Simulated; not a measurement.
# C3H7BO: single point in a Gaussian basis from a Python script

A script is to give a single point in a Gaussian basis; the system is C3H7BO. SMILES: BC=COC.

Computed with the Python package of the program. Level of theory: PBE0/cc-pVDZ.

## 1. The structure

Bond lengths: B1–C2 1.531 Å, C2–C3 1.307 Å, C3–O4 1.468 Å, O4–C5 1.379 Å, B1–H6 1.258 Å, B1–H7 1.174 Å, C2–H8 1.062 Å, C3–H9 1.045 Å, C5–H10 1.147 Å, C5–H11 1.074 Å, C5–H12 1.095 Å. Angles (14 of 16 angles, heavy atoms first): B1–C2–C3 121.5°, C2–C3–O4 122.3°, C3–O4–C5 121.4°, B1–C2–H8 120.3°, C3–C2–H8 118.2°, C2–B1–H6 118.3°, C2–B1–H7 125.6°, C2–C3–H9 122.6°, O4–C3–H9 115.0°, O4–C5–H10 107.3°, O4–C5–H11 109.4°, O4–C5–H12 113.4°, H6–B1–H7 116.1°, H10–C5–H11 108.9°.

No structure file is read: the coordinates are typed or built in the script.

## 2. The script

Contents of c3h7bo_energy.py:

```python
import sys

import dft as az
from ase import Atoms
import numpy as np

atoms = Atoms(['B', 'C', 'C', 'O', 'C', 'H', 'H', 'H', 'H', 'H', 'H', 'H'], positions=[
    (-1.4203, 1.726, -0.0705),
    (-1.1607, 0.4986, -0.9477),
    (-0.2419, -0.3782, -0.6406),
    (0.6494, -0.21, 0.5139),
    (1.5876, -1.1655, 0.8426),
    (-2.3226, 2.5297, -0.422),
    (-0.8358, 2.0013, 0.9102),
    (-1.7051, 0.3594, -1.8491),
    (-0.0455, -1.2184, -1.2308),
    (2.0813, -0.8348, 1.8235),
    (2.3358, -1.2092, 0.0733),
    (1.1548, -2.154, 1.0311),
])
molecule = az.Crystal.molecule_from_ase(atoms)

calc = (
    molecule.calculation()
    .basis(gaussian='cc-pVDZ')
    .functional('pbe0')
    .accuracy('medium')
    .forces()
)
print(calc.to_yaml())
try:
    report = calc.run(threads=1, backend='cpu').report
except az.DftError as error:
    sys.exit(f'{type(error).__name__}: {error}')

for key in ('converged', 'free_energy_ev', 'reference_energy_ev', 'n_frozen', 'n_occupied', 'n_virtual'):
    print(f'{key:22s} {report[key]}')

field = report['mean_field']
print('<S^2> =', round(abs(field['state']['spin_squared']), 4), ' all-electron relativity setting:', field['relativity'])
print('passes:', field['passes'])
if 'symmetry' in field:
    print('occupied orbitals by irrep:', field['symmetry']['occupied'])

symbols = [site.symbol for site in molecule.cartesian_sites]
print('forces (eV/A)')
for symbol, f in zip(symbols, report['forces_ev_ang']):
    print(f'  {symbol:2s} {f[0]:9.4f} {f[1]:9.4f} {f[2]:9.4f}')

charges = report['charge_distribution']
print('dipole moment', round(4.803205 * float(np.linalg.norm(charges['dipole_moment_e_ang'])), 3), 'D')
print('Mulliken:', [(s, round(q, 3)) for s, q in zip(symbols, charges['mulliken_charges_e'])])
```

## 3. The run

Started as:

```
> python c3h7bo_energy.py
```

Log:

```text
crystal:
  periodic: [false, false, false]
  atoms:
    - { symbol: B, position_ang: [-1.4203, 1.726, -0.0705] }
    - { symbol: C, position_ang: [-1.1607, 0.4986, -0.9477] }
    - { symbol: C, position_ang: [-0.2419, -0.3782, -0.6406] }
    - { symbol: O, position_ang: [0.6494, -0.21, 0.5139] }
    - { symbol: C, position_ang: [1.5876, -1.1655, 0.8426] }
    - { symbol: H, position_ang: [-2.3226, 2.5297, -0.422] }
    - { symbol: H, position_ang: [-0.8358, 2.0013, 0.9102] }
    - { symbol: H, position_ang: [-1.7051, 0.3594, -1.8491] }
    - { symbol: H, position_ang: [-0.0455, -1.2184, -1.2308] }
    - { symbol: H, position_ang: [2.0813, -0.8348, 1.8235] }
    - { symbol: H, position_ang: [2.3358, -1.2092, 0.0733] }
    - { symbol: H, position_ang: [1.1548, -2.154, 1.0311] }
accuracy: medium
basis:
  gaussian:
    orbitals: cc-pVDZ
hamiltonian:
  xc: pbe0
output:
  forces: true

converged              True
free_energy_ev         -5939.507928540229
reference_energy_ev    -5939.507928540229
n_frozen               0
n_occupied             [19, 19]
n_virtual              [86, 86]
<S^2> = 0.0  all-electron relativity setting: none
passes: {'evaluations': 16, 'products': 12}
occupied orbitals by irrep: [{'A': 19}, {'A': 19}]
forces (eV/A)
  B    -1.4056    0.9342   -0.9892
  C    -0.8339    2.2050    1.0565
  C     3.7693   -0.0971    3.8692
  O    -3.3538    0.9373   -2.4433
  C     0.4004   -0.0474    1.4186
  H     0.6465   -0.6164    0.2318
  H     0.4746   -0.0430    0.6328
  H    -0.6055   -0.4125   -0.9413
  H     0.6768   -1.8784   -0.9108
  H    -0.6057   -0.2733   -1.2433
  H     0.9426   -0.3674   -0.6121
  H    -0.1056   -0.3411   -0.0691
dipole moment 3.096 D
Mulliken: [('B', 0.003), ('C', -0.068), ('C', 0.189), ('O', -0.301), ('C', 0.06), ('H', -0.055), ('H', -0.007), ('H', 0.017), ('H', 0.016), ('H', 0.07), ('H', 0.037), ('H', 0.038)]
```

Run time: 4.5 s. Hardware: 1 thread of Arm Neoverse V2, shared host; peak memory 0.26 GiB.

## 4. What the engine kept of the run

The report of the run holds:

| item | value |
| --- | --- |
| SCF cycles in all | 18 |
| orbitals | 105 |
| total energy (eV) | -5939.50793 |

## 5. Outcome

| quantity | value |
| --- | --- |
| total energy | -5939.5079 eV |
| largest force | 5.403 eV/Å |
| dipole moment | 3.10 D |

**Reading.** Forces reach 5.40 eV/Å, so the atoms aren't at rest. These settings explore the input space; basis and method may be short of convergence. The geometry is a force-field or estimated start, not a minimum of this method, and the basis set is short of its limit.
